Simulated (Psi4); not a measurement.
# MP2/cc-pVDZ run of BBr2F (SMILES FB(Br)Br)

Aim: the vertical singlet–triplet gap of BBr2F at MP2/cc-pVDZ, from 2 runs. 

The calculation is run with Psi4 1.11.

2 further runs of the same task are left out: 1 that didn't finish, 1 set aside as unsound or not needed.

## 1. The molecule

BBr2F has 4 atoms, charge 0, and is taken as a singlet. SMILES: `FB(Br)Br`. The coordinates come from a PBE0-D4/def2-TZVP relaxation.

Bond lengths: F1–B2 1.307 Å, B2–Br3 1.901 Å, B2–Br4 1.901 Å. Angles: F1–B2–Br3 119.1°, F1–B2–Br4 119.1°, Br3–B2–Br4 121.7°.

## 2. A single-point energy at MP2/cc-pVDZ

bbr2f.py

```python
import psi4

psi4.set_memory(2200000000)
psi4.set_num_threads(1)
psi4.core.set_output_file('run.log', False)

geom = psi4.geometry("""
0 1
F      2.48791893     0.88053679     0.68855951
B      0.23425045     0.08271331     0.06455304
Br    -0.91281331    -3.07915754     1.32554839
Br    -1.80935607     2.11590744    -2.07866094
units bohr
symmetry c1
""")

options = {'basis': 'cc-pVDZ', 'puream': True, 'e_convergence': 1e-09, 'd_convergence': 1e-08, 'scf_type': 'pk', 'num_frozen_docc': 20, 'mp2_type': 'conv'}
psi4.set_options(options)

e, wfn = psi4.energy('mp2', return_wfn=True)
print(f'mp2 energy: {e:.10f} Eh')
```

Launch:

```sh
$ python bbr2f.py
```

run.log:

```text
[...]
  Running in c1 symmetry.
[...]
  Nuclear repulsion =  430.663016925350576
[...]
  Multiplicity = 1
[...]
  Nalpha       = 42
  Nbeta        = 42
[...]
    Number of basis functions: 82
[...]
   @RHF iter   1: -5268.81612596857849   -3.38045e+00   9.18382e-03 DIIS/ADIIS
[...]
   @RHF iter  11: -5269.03162843444807   -2.00089e-11   9.79533e-09 DIIS
[...]
    Orbital Energies [Eh]
    ---------------------
    Doubly Occupied:
       1A   -490.093663     2A   -490.093661     3A    -65.230453
       4A    -65.230450     5A    -58.586986     6A    -58.586983
       7A    -58.586317     8A    -58.586315     9A    -58.586076
      10A    -58.586074    11A    -26.351623    12A     -9.879205
      13A     -9.879187    14A     -7.791101    15A     -7.490777
      16A     -7.490772    17A     -7.485182    18A     -7.485179
      19A     -7.483944    20A     -7.483941    21A     -3.227202
      22A     -3.227194    23A     -3.224585    24A     -3.224568
      25A     -3.223169    26A     -3.223138    27A     -3.216890
      28A     -3.216882    29A     -3.216822    30A     -3.216815
      31A     -1.669411    32A     -1.073246    33A     -1.036805
      34A     -0.820515    35A     -0.734132    36A     -0.719391
[...]
  @RHF Final Energy: -5269.03162843444807
   => Energetics <=
    Nuclear Repulsion Energy =            430.6630169253505755
    One-Electron Energy =               -8195.0007867767108110
    Two-Electron Energy =                2495.3061414169123964
    Total Energy =                      -5269.0316284344480664
[...]
 Multipole Moments:
 ------------------------------------------------------------------------------------
     Multipole            Electronic (a.u.)      Nuclear  (a.u.)        Total (a.u.)
 ------------------------------------------------------------------------------------
 L = 1.  Multiply by 2.5417464519 to convert [e a0] to [Debye]
 Dipole X            :         -2.1558635            2.0637667           -0.0920968
 Dipole Y            :         -0.7630997            0.7303475           -0.0327522
 Dipole Z            :         -0.5967248            0.5710683           -0.0256565
 Magnitude           :                                                    0.1010583
[...]
	SCS-MP2 Total Energy (a.u.)        : -5269.52814283449788
	SOS-MP2 Total Energy (a.u.)        : -5269.51480073433868
	SCSN-MP2 Total Energy (a.u.)       : -5269.29831701124749
[...]
	SOS-PI-MP2 Total Energy (a.u.)     : -5269.55196783432984
[...]
	MP2 Total Energy (a.u.)            : -5269.55482703481721
[...]
```

Standard output:

```text
mp2 energy: -5269.5548270348 Eh
```

Run time: 2.1 min. Hardware: 1 thread of Intel Xeon Platinum 8259CL at 2.50GHz (Skylake/Cascade Lake), shared host; peak memory 0.47 GiB.

## 3. The triplet, same level

job.json

```json
{
  "schema_name": "qcschema_input",
  "schema_version": 1,
  "molecule": {
    "schema_name": "qcschema_molecule",
    "schema_version": 2,
    "symbols": ["F", "B", "Br", "Br"],
    "geometry": [2.48791893, 0.88053679, 0.68855951, 0.23425045, 0.08271331, 0.06455304, -0.91281331, -3.07915754, 1.32554839, -1.80935607, 2.11590744, -2.07866094],
    "molecular_charge": 0,
    "molecular_multiplicity": 3,
    "fix_symmetry": "c1"
  },
  "driver": "energy",
  "model": {
    "method": "mp2",
    "basis": "cc-pVDZ"
  },
  "keywords": {
    "reference": "uhf",
    "puream": true,
    "e_convergence": 1e-09,
    "d_convergence": 1e-08,
    "scf_type": "pk",
    "num_frozen_docc": 20,
    "mp2_type": "conv",
    "maxiter": 100
  }
}
```

Launch:

```sh
$ psi4 --qcschema job.json -n 1 --memory 2200MB
```

stdout:

```text
[...]
  Running in c1 symmetry.
[...]
  Nuclear repulsion =  430.663016925350576
[...]
  Multiplicity = 3
[...]
  Nalpha       = 43
  Nbeta        = 41
[...]
    Number of basis functions: 82
[...]
   @UHF iter   1: -5268.65598994060019   -3.22032e+00   7.90749e-03 ADIIS/DIIS
[...]
   @UHF iter  20: -5268.79730534505870   -2.00089e-11   9.57781e-09 DIIS
[...]
   @S^2 Observed:                2.034968108E+00
[...]
    Orbital Energies [Eh]
    ---------------------
    Alpha Occupied:
       1A   -490.137949     2A   -490.137943     3A    -65.272977
       4A    -65.272970     5A    -58.632639     6A    -58.632632
       7A    -58.628247     8A    -58.628241     9A    -58.628149
      10A    -58.628142    11A    -26.269765    12A     -9.922398
      13A     -9.922380    14A     -7.664848    15A     -7.539238
      16A     -7.539230    17A     -7.527356    18A     -7.527348
      19A     -7.524022    20A     -7.524015    21A     -3.270735
      22A     -3.270721    23A     -3.269827    24A     -3.269820
      25A     -3.264801    26A     -3.264794    27A     -3.257873
      28A     -3.257856    29A     -3.257154    30A     -3.257143
      31A     -1.596559    32A     -1.110368    33A     -1.078497
      34A     -0.760401    35A     -0.686018    36A     -0.672838
[...]
  @UHF Final Energy: -5268.79730534505870
   => Energetics <=
    Nuclear Repulsion Energy =            430.6630169253505755
    One-Electron Energy =               -8193.3180694378897897
    Two-Electron Energy =                2493.8577471674807384
    Total Energy =                      -5268.7973053450587031
  UHF NO Occupations:
  HONO-2 :   41  A 1.9899764
  HONO-1 :   42  A 1.0000000
[...]
 Multipole Moments:
 ------------------------------------------------------------------------------------
     Multipole            Electronic (a.u.)      Nuclear  (a.u.)        Total (a.u.)
 ------------------------------------------------------------------------------------
 L = 1.  Multiply by 2.5417464519 to convert [e a0] to [Debye]
 Dipole X            :         -2.7873491            2.0637667           -0.7235823
 Dipole Y            :         -0.9861155            0.7303475           -0.2557680
 Dipole Z            :         -0.7706824            0.5710683           -0.1996141
 Magnitude           :                                                    0.7929908
[...]
	SCS-MP2 Total Energy (a.u.)        : -5269.28716115394491
	SOS-MP2 Total Energy (a.u.)        : -5269.23669096679350
	SCSN-MP2 Total Energy (a.u.)       : -5269.06378793321983
[...]
	SOS-PI-MP2 Total Energy (a.u.)     : -5269.30992190374945
[...]
	MP2 Total Energy (a.u.)            : -5269.31487059129358
[...]
```

The result, in JSON:

```text
{
 "driver": "energy",
 "model": {
  "method": "mp2",
  "basis": "cc-pVDZ"
 },
 "success": true,
 "return_result": -5269.314870591294,
 "properties": {
  "calcinfo_nbasis": 82,
  "calcinfo_nmo": 82,
  "calcinfo_nalpha": 43,
  "calcinfo_nbeta": 41,
  "calcinfo_natom": 4,
  "nuclear_repulsion_energy": 430.6630169253506,
  "return_energy": -5269.314870591294,
  "scf_one_electron_energy": -8193.31806943789,
  "scf_two_electron_energy": 2493.8577471674807,
  "scf_dipole_moment": [-0.7235823359597049, -0.255767964112108, -0.19961405808536803],
  "scf_total_energy": -5268.797305345059,
  "scf_iterations": 20,
  "mp2_same_spin_correlation_energy": -0.15141056145548937,
  "mp2_opposite_spin_correlation_energy": -0.36615468477936336,
  "mp2_singles_energy": 0.0,
  "mp2_doubles_energy": -0.5175652462348528,
  "mp2_correlation_energy": -0.5175652462348808,
  "mp2_total_energy": -5269.314870591294
 }
}
```

Wall time 2.2 min (1 thread of Intel Xeon Platinum 8259CL at 2.50GHz (Skylake/Cascade Lake), shared host); peak memory 0.47 GiB.

## 4. Outcome

Level: MP2/cc-pVDZ, 20 core orbitals frozen.

| quantity | value |
| --- | --- |
| singlet: total energy | -5269.55483 Eh |
| singlet: HOMO energy (Hartree–Fock orbitals) | -11.54 eV |
| singlet: LUMO energy (Hartree–Fock orbitals) | 2.61 eV |
| singlet: HOMO–LUMO gap (Hartree–Fock orbitals) | 14.15 eV |
| singlet: correlation energy (20 core orbitals frozen) | -523.2 mEh |
| triplet: total energy | -5269.31487 Eh |
| triplet: HOMO energy (Hartree–Fock orbitals) (highest over α and β) | -5.63 eV |
| triplet: LUMO energy (Hartree–Fock orbitals) (lowest over α and β) | -4.10 eV |
| triplet: correlation energy (20 core orbitals frozen) | -517.6 mEh |
| triplet: ⟨S²⟩ of the reference determinant | 2.035 |
| vertical energy of the triplet above the singlet | 6.530 eV |

In words: At this shape the triplet lies 6.53 eV (630 kJ/mol) above the singlet.
